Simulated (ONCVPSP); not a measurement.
# Copper: generating and testing an ONCV potential

Task: generate the file, and judge it by its errors in other configurations, its logarithmic derivatives, its ghosts and its cutoff.

The numbers are computed with ONCVPSP 4.0.1.1 (patched build) (LDA (Perdew-Wang 92), scalar-relativistic, spin-unpolarised reference atom).

**1. Settings**

Typed settings, in words:

| Property | Result |
| --- | --- |
| element | copper (Cu, Z = 29) |
| type | optimised norm-conserving Vanderbilt (ONCV) |
| frozen core | [Ne] 3s2 |
| valence charge | 17 |
| reference configuration | 3p6 3d10 4s0.5 (charge +0.5) |
| partial waves | 4s: rc 2.35 bohr, ncon 4, nbas 9, qcut 2.6 1/bohr, 2 projectors, debl 2.2 Ha; 3p: rc 1.15 bohr, ncon 3, nbas 7, qcut 14.5 1/bohr, 2 projectors, debl 1.9 Ha; 3d: rc 0.90 bohr, ncon 3, nbas 8, qcut 15.1 1/bohr, local |
| local potential | the d channel |
| core correction | not asked for |

The nodes and maxima of the atom's own shells, from an earlier all-electron run, set the scale for the radii.

All-electron outer shells of the reference configuration (LDA (PZ), scalar-relativistic, ld1.x):

```tsv
shell	level (eV)	outermost node (bohr)	outermost maximum (bohr)
3s	-118.28	0.29	0.61
3p	-76.18	0.26	0.62
3d	-9.46	–	0.60
4s	-8.40	0.89	2.19
4p	-3.55	0.97	2.99
```

**2. The generation run**

File Cu.dat:

```
# ATOM AND REFERENCE CONFIGURATION
# atsym  z   nc   nv     iexc    psfile
  Cu 29.00    4    3  -001012      upf
#
#   n    l    f
    1    0    2.00
    2    0    2.00
    2    1    6.00
    3    0    2.00
    3    1    6.00
    3    2   10.00
    4    0    0.50
#
# PSEUDOPOTENTIAL AND OPTIMIZATION
# lmax
    2
#
#   l,   rc,      ep,       ncon, nbas, qcut
    0    2.35    0.00    4    9    2.60
    1    1.15    0.00    3    7   14.50
    2    0.90    0.00    3    8   15.10
#
# LOCAL POTENTIAL
# lloc, lpopt,  rc(5),   dvloc0
    2    5    0.90    0.00
#
# VANDERBILT-KLEINMAN-BYLANDER PROJECTORs
# l, nproj, debl
    0    2    2.20
    1    2    1.90
    2    0    1.20
#
# MODEL CORE CHARGE
# icmod, fcfact, rcfact
    0    0.00    0.00
#
# LOG DERIVATIVE ANALYSIS
# epsh1, epsh2, depsh
   -4.00    5.00    0.02
#
# OUTPUT GRID
# rlmax, drl
    6.00    0.01
#
# TEST CONFIGURATIONS
# ncnf
    4
# nvcnf
#   n    l    f
    3
    3    1    6.00
    3    2   10.00
    4    0    1.00
#
    3
    3    1    6.00
    3    2   10.00
    4    0    0.00
#
    3
    3    1    6.00
    3    2    9.00
    4    0    0.00
#
    3
    3    1    5.00
    3    2   10.00
    4    0    1.00
#
```

The run is started by

```bash
$ oncvpsp.x < Cu.dat > Cu.out
```

The output, Cu.out (without the consistency checks and plot data):

```text
ONCVPSP  (Optimized Norm-Conservinng Vanderbilt PSeudopotential)
scalar-relativistic version 4.0.1.1, modified

#   n    l    f        energy (Ha)
    1    0    2.00    -3.2477185E+02
    2    0    2.00    -3.9116353E+01
    2    1    6.00    -3.3826043E+01
    3    0    2.00    -4.3468320E+00
    3    1    6.00    -2.7995362E+00
    3    2   10.00    -3.4780637E-01
    4    0    0.50    -3.0830996E-01

Reference configufation results
  iterations    39
  all-electron total energy (Ha)   -1.65214225D+03

Begin loop to  construct optimized pseudo wave functions
and semi-local pseudopoentials for all angular momenta

   Wellstate for l =  0  n =  6
     eigenvalue =   1.8917
     asymptotic potential =   2.3917
     half-point radius =  4.1307

Calculating optimized projector #   1

 for l=   0

    Fraction of norm inside rc  0.423769
    Optimizing pswf for qcut=   2.59 a_B^-1,  ecut=   3.36 Ha
    Residual kinetic energy error=  2.48D-03 Ha

    Energy error per electron        Cutoff
         Ha          eV             Ha
         0.01000     0.27211        2.13
         0.00100     0.02721        6.81
         0.00010     0.00272       37.87
         0.00001     0.00027       44.87

Calculating optimized projector #   2

 for l=   0

    Fraction of norm inside rc  0.147403
    Optimizing pswf for qcut=   2.59 a_B^-1,  ecut=   3.36 Ha
    Residual kinetic energy error=  1.12D-01 Ha

    Energy error per electron        Cutoff
         Ha          eV             Ha
         0.01000     0.27211        8.17
         0.00100     0.02721       35.83
         0.00010     0.00272       53.97
         0.00001     0.00027       60.05

WARNING wellstate: negative energy specified for n= 4 l=  1
WARNING scattering state with energy  0.25000000
WARNING will be used for the first projector

   Wellstate for l =  1  n =  4
     eigenvalue =   0.2500
     asymptotic potential =   0.7500
     half-point radius =  2.5914

Calculating optimized projector #   1

 for l=   1

    Fraction of norm inside rc  0.894660
    Optimizing pswf for qcut=  14.49 a_B^-1,  ecut= 104.92 Ha
    Residual kinetic energy error=  4.59D-09 Ha

    Energy error per electron        Cutoff
         Ha          eV             Ha
         0.01000     0.27211       36.28
         0.00100     0.02721       46.41
         0.00010     0.00272       54.74
         0.00001     0.00027       61.53

Calculating optimized projector #   2

 for l=   1

    Fraction of norm inside rc  0.049565
    Optimizing pswf for qcut=  14.49 a_B^-1,  ecut= 104.92 Ha
    Residual kinetic energy error=  7.39D-10 Ha

    Energy error per electron        Cutoff
         Ha          eV             Ha
         0.01000     0.27211       27.59
         0.00100     0.02721       38.46
         0.00010     0.00272       48.11
         0.00001     0.00027       56.03

Calculating optimized projector #   1

 for l=   2

    Fraction of norm inside rc  0.529922
    Optimizing pswf for qcut=  15.12 a_B^-1,  ecut= 114.26 Ha
    Residual kinetic energy error=  3.56D-05 Ha

    Energy error per electron        Cutoff
         Ha          eV             Ha
         0.01000     0.27211       81.29
         0.00100     0.02721       96.17
         0.00010     0.00272      107.73
         0.00001     0.00027      311.46

Construct Vanderbilt / Kleinmman-Bylander projectors

B matrix Hermiticity error, ll=   0
   1   2   -8.9398E-05

  Orthonormal projector coefficients  1.7448E+01  1.6226E+00

B matrix Hermiticity error, ll=   1
   1   2    4.0490E-04

  Orthonormal projector coefficients  1.3505E+01 -6.6996E+00

Pseudoatom total energy -149.050079

Diagnostic tests using Vanderbilt-Kleinman-Bylander pseudopotentials
  1 or more projectors used as specified by nproj input data

   l    rcore       rmatch      e in        delta e   norm test  slope test

   0   2.3592822   2.4309151  -0.3083100  -0.0000007   1.0000154   1.0000251
   0   2.3592822   2.4309151   1.8916900   0.0000182   1.0001751   1.0001751

   1   1.1508592   1.1858018  -2.7995362  -0.0000252   1.0002532   1.0002606
   1   1.1508592   1.1858018   0.2500000   0.0000092   1.0002968   1.0002968

   2   0.9005441   0.9278866  -0.3478064  -0.0000392   0.9999836   0.9998941

 Testing for bound ghosts
   n   l    E NL Schr. Eq   E Basis Diag.   E Cutoff

       0                       -9.905146     62.39  WARNING - GHOST(-)
   1   0       -0.308311       -0.306075     62.39

   2   1       -2.799561       -2.799483    168.69

 Testing for highly-localized positive-energy ghosts
       l    <radius>/rc     E Basis Diag.   E Cutoff

       0        0.664960        3.485328     62.39  WARNING - GHOST(+)

Test configuration 0

   n   l     f        eae           eps        diff
   1   0  2.0000 -324.77185203
   2   0  2.0000  -39.11635318
   2   1  6.0000  -33.82604311
   3   0  2.0000   -4.34683201
   3   1  6.0000   -2.79953617   -2.79956135   -2.52D-05
   3   2 10.0000   -0.34780637   -0.34784557   -3.92D-05
   4   0  0.5000   -0.30830996   -0.30831067   -7.04D-07

    Total energies and differences
      AE_ref= -1.65214225D+03  AE_tst= -1.65214225D+03  dif=  0.00D+00
      PS_ref= -1.49050079D+02  PS_tst= -1.49050079D+02  dif= -8.53D-14
      PSP excitation error=  8.53D-14

Test configuration 1

   n   l     f        eae           eps        diff
   1   0  2.0000 -324.61996195
   2   0  2.0000  -38.96871653
   2   1  6.0000  -33.67802090
   3   0  2.0000   -4.19494765
   3   1  6.0000   -2.64713068   -2.64738504   -2.54D-04
   3   2 10.0000   -0.19566612   -0.19557990    8.62D-05
   4   0  1.0000   -0.17853985   -0.17838665    1.53D-04

    Total energies and differences
      AE_ref= -1.65214225D+03  AE_tst= -1.65226354D+03  dif= -1.21D-01
      PS_ref= -1.49050079D+02  PS_tst= -1.49171286D+02  dif= -1.21D-01
      PSP excitation error= -7.43D-05

Test configuration 2

   n   l     f        eae           eps        diff
   1   0  2.0000 -324.93950587
   2   0  2.0000  -39.27851046
   2   1  6.0000  -33.98869132
   3   0  2.0000   -4.51415194
   3   1  6.0000   -2.96742625   -2.96743795   -1.17D-05
   3   2 10.0000   -0.51474213   -0.51520525   -4.63D-04

    Total energies and differences
      AE_ref= -1.65214225D+03  AE_tst= -1.65195377D+03  dif=  1.88D-01
      PS_ref= -1.49050079D+02  PS_tst= -1.48861483D+02  dif=  1.89D-01
      PSP excitation error= -1.14D-04

Test configuration 3

   n   l     f        eae           eps        diff
   1   0  2.0000 -325.56606652
   2   0  2.0000  -39.91728589
   2   1  6.0000  -34.62600406
   3   0  2.0000   -5.13741963
   3   1  6.0000   -3.58579148   -3.58810373   -2.31D-03
   3   2  9.0000   -1.10195248   -1.10358232   -1.63D-03

    Total energies and differences
      AE_ref= -1.65214225D+03  AE_tst= -1.65115671D+03  dif=  9.86D-01
      PS_ref= -1.49050079D+02  PS_tst= -1.48063429D+02  dif=  9.87D-01
      PSP excitation error= -1.10D-03

Test configuration 4

   n   l     f        eae           eps        diff
   1   0  2.0000 -325.36473794
   2   0  2.0000  -39.58919662
   2   1  6.0000  -34.31291538
   3   0  2.0000   -4.77724639
   3   1  5.0000   -3.22458660   -3.22257629    2.01D-03
   3   2 10.0000   -0.73536438   -0.73616107   -7.97D-04
   4   0  1.0000   -0.51546968   -0.51517536    2.94D-04

    Total energies and differences
      AE_ref= -1.65214225D+03  AE_tst= -1.64934312D+03  dif=  2.80D+00
      PS_ref= -1.49050079D+02  PS_tst= -1.46250834D+02  dif=  2.80D+00
      PSP excitation error= -1.14D-04
```

Run time: 4.1 s. Hardware: 1 thread of Neoverse-N1, shared host.

The projector energies used in the p channel were -2.800, 0.250 Ha; the program set a typed value aside.

Partial waves on a coarse radial grid (AE all-electron, PS pseudo):

| r (bohr) | 3p AE | 3p PS |
| --- | --- | --- |
| 0.118 | -0.6535 | 0.1233 |
| 0.235 | -0.1720 | 0.4327 |
| 0.353 | 0.5938 | 0.7997 |
| 0.470 | 1.0682 | 1.0829 |
| 0.588 | 1.2355 | 1.2133 |
| 0.705 | 1.2052 | 1.1935 |
| 0.822 | 1.0796 | 1.0771 |
| 0.940 | 0.9198 | 0.9198 |
| 1.058 | 0.7602 | 0.7601 |
| 1.175 | 0.6170 | 0.6169 |
| 1.292 | 0.4942 | 0.4941 |
| 1.410 | 0.3913 | 0.3912 |
| 1.528 | 0.3076 | 0.3076 |
| 1.645 | 0.2411 | 0.2410 |
| 1.763 | 0.1878 | 0.1877 |
| 1.880 | 0.1461 | 0.1460 |
| 1.998 | 0.1131 | 0.1131 |
| 2.115 | 0.0876 | 0.0876 |
| 2.232 | 0.0677 | 0.0677 |
| 2.350 | 0.0522 | 0.0521 |
| 2.468 | 0.0401 | 0.0401 |
| 2.585 | 0.0309 | 0.0309 |
| 2.702 | 0.0238 | 0.0238 |
| 2.820 | 0.0182 | 0.0182 |
| 2.938 | 0.0140 | 0.0140 |
| 3.055 | 0.0107 | 0.0107 |

**3. Transferability, from the output's test configurations**

Excitation and ionisation energies from 3p6 3d10 4s0.5, with the error of the potential.

| valence configuration | charge | ΔE all-electron (eV) | error AE − PS (meV) |
| --- | --- | --- | --- |
| 3p6 3d10 4s1 | 0 | -3.300 | -2.0 |
| 3p6 3d10 4s0 | +1 | 5.129 | -3.1 |
| 3p6 3d9 4s0 | +2 | 26.818 | -30 |
| 3p5 3d10 4s1 | +1 | 76.168 | -3.1 |

**4. Logarithmic derivatives**

Taken from the files of the generation run. The phase is arctan(r·R′/R) of the radial function R, unwrapped, with energies in Ha. A pole is an energy at which the radial function vanishes at the test radius. The pseudo phase is shifted by a multiple of π to meet the all-electron one at the reference energy. Levels narrower than the energy grid can be missing from the poles. The last column is the largest difference on the grid between −0.5 and +0.5 Ha.

| channel | radius (bohr) | reference (Ha) | poles AE | poles PS | window around the reference with phases within 0.05 rad (Ha) | largest difference near zero (rad) |
| --- | --- | --- | --- | --- | --- | --- |
| s | 2.39 | -0.31 | 0.75 | 0.74, 3.50 | below 2.4 | 0.001 |
| p | 1.16 | -2.80 | -1.73 | -1.73 | the whole range | 0.000 |
| d | 0.91 | -0.35 | 2.74 | 3.06 | below 4.3 | 0.003 |

Phases (rad) along the scan:

| E (Ha) | d AE | d PS | p AE | p PS |
| --- | --- | --- | --- | --- |
| -3.98 | 0.793 | 0.825 | 0.041 | 0.041 |
| -3.50 | 0.675 | 0.709 | -0.675 | -0.675 |
| -3.02 | 0.511 | 0.549 | -1.137 | -1.137 |
| -2.54 | 0.287 | 0.324 | -1.371 | -1.371 |
| -2.06 | -0.007 | 0.024 | -1.505 | -1.505 |
| -1.58 | -0.343 | -0.325 | -1.595 | -1.595 |
| -1.10 | -0.656 | -0.650 | -1.664 | -1.664 |
| -0.62 | -0.906 | -0.905 | -1.722 | -1.722 |
| -0.14 | -1.090 | -1.089 | -1.776 | -1.776 |
| 0.34 | -1.225 | -1.222 | -1.831 | -1.831 |
| 0.82 | -1.326 | -1.320 | -1.890 | -1.890 |
| 1.30 | -1.405 | -1.395 | -1.959 | -1.959 |
| 1.78 | -1.470 | -1.455 | -2.044 | -2.044 |
| 2.26 | -1.524 | -1.504 | -2.155 | -2.156 |
| 2.74 | -1.571 | -1.546 | -2.310 | -2.311 |
| 3.22 | -1.614 | -1.582 | -2.531 | -2.535 |
| 3.70 | -1.654 | -1.615 | -2.845 | -2.853 |
| 4.18 | -1.693 | -1.645 | -3.232 | -3.246 |
| 4.66 | -1.731 | -1.673 | -3.603 | -3.619 |

**5. Convergence and ghost test**

Read off the output, the cutoffs (Ha) at which the residual kinetic energy of the hardest occupied pseudo-wave falls to 1 and 0.1 mHa per electron: 96 Ha and 108 Ha.

The program's own ghost test: GHOST(-) flagged for s at -269.5 eV; GHOST(+) flagged for s at 94.8 eV.

Cutoff (Ha) at which the first wave of each channel reaches a given error (Ha per electron):

| error | s | p | d |
| --- | --- | --- | --- |
| 1.0e-02 | 2.1 | 36.3 | 81.3 |
| 3.2e-03 | 3.1 | 41.6 | 89.4 |
| 1.0e-03 | 6.8 | 46.4 | 96.2 |
| 3.2e-04 | 23.0 | 50.5 | 102.2 |
| 1.0e-04 | 37.9 | 54.7 | 107.7 |
| 3.2e-05 | 41.9 | 58.2 | 118.0 |
| 1.0e-05 | 44.9 | 61.5 | 311.5 |

**6. Outcome**

| quantity | value |
| --- | --- |
| cutoffs for 1 and 0.1 mHa per electron, occupied waves | 96 Ha and 108 Ha |
| bound ghosts | s at -269.53 eV |
| GHOST(+) flags | s at 95 eV |
| largest test error (AE − PS) | -30 meV, for 3p6 3d9 4s0 |
| largest phase difference near zero energy, channels read | 0.003 rad |
| projector energies reset by the program | p: -2.800, 0.250 Ha |

What this shows: A bound ghost (s) makes it unfit for use: electrons can fall into a state that the atom doesn't have. The worst unpolarised test, 3p6 3d9 4s0, is off by 30 meV on 26.8 eV; by total energies transferability rates as fair. By its cutoff, 96 Ha for the looser tolerance, it is very hard. At the looser tolerance the 3d wave is the slowest; 3p needs 46 Ha. Near zero energy the phases of the channels with partial waves agree within 0.003 rad. The program also flags highly localised states, GHOST(+) (s). These are tests on the free atom; a crystal test is still owed.
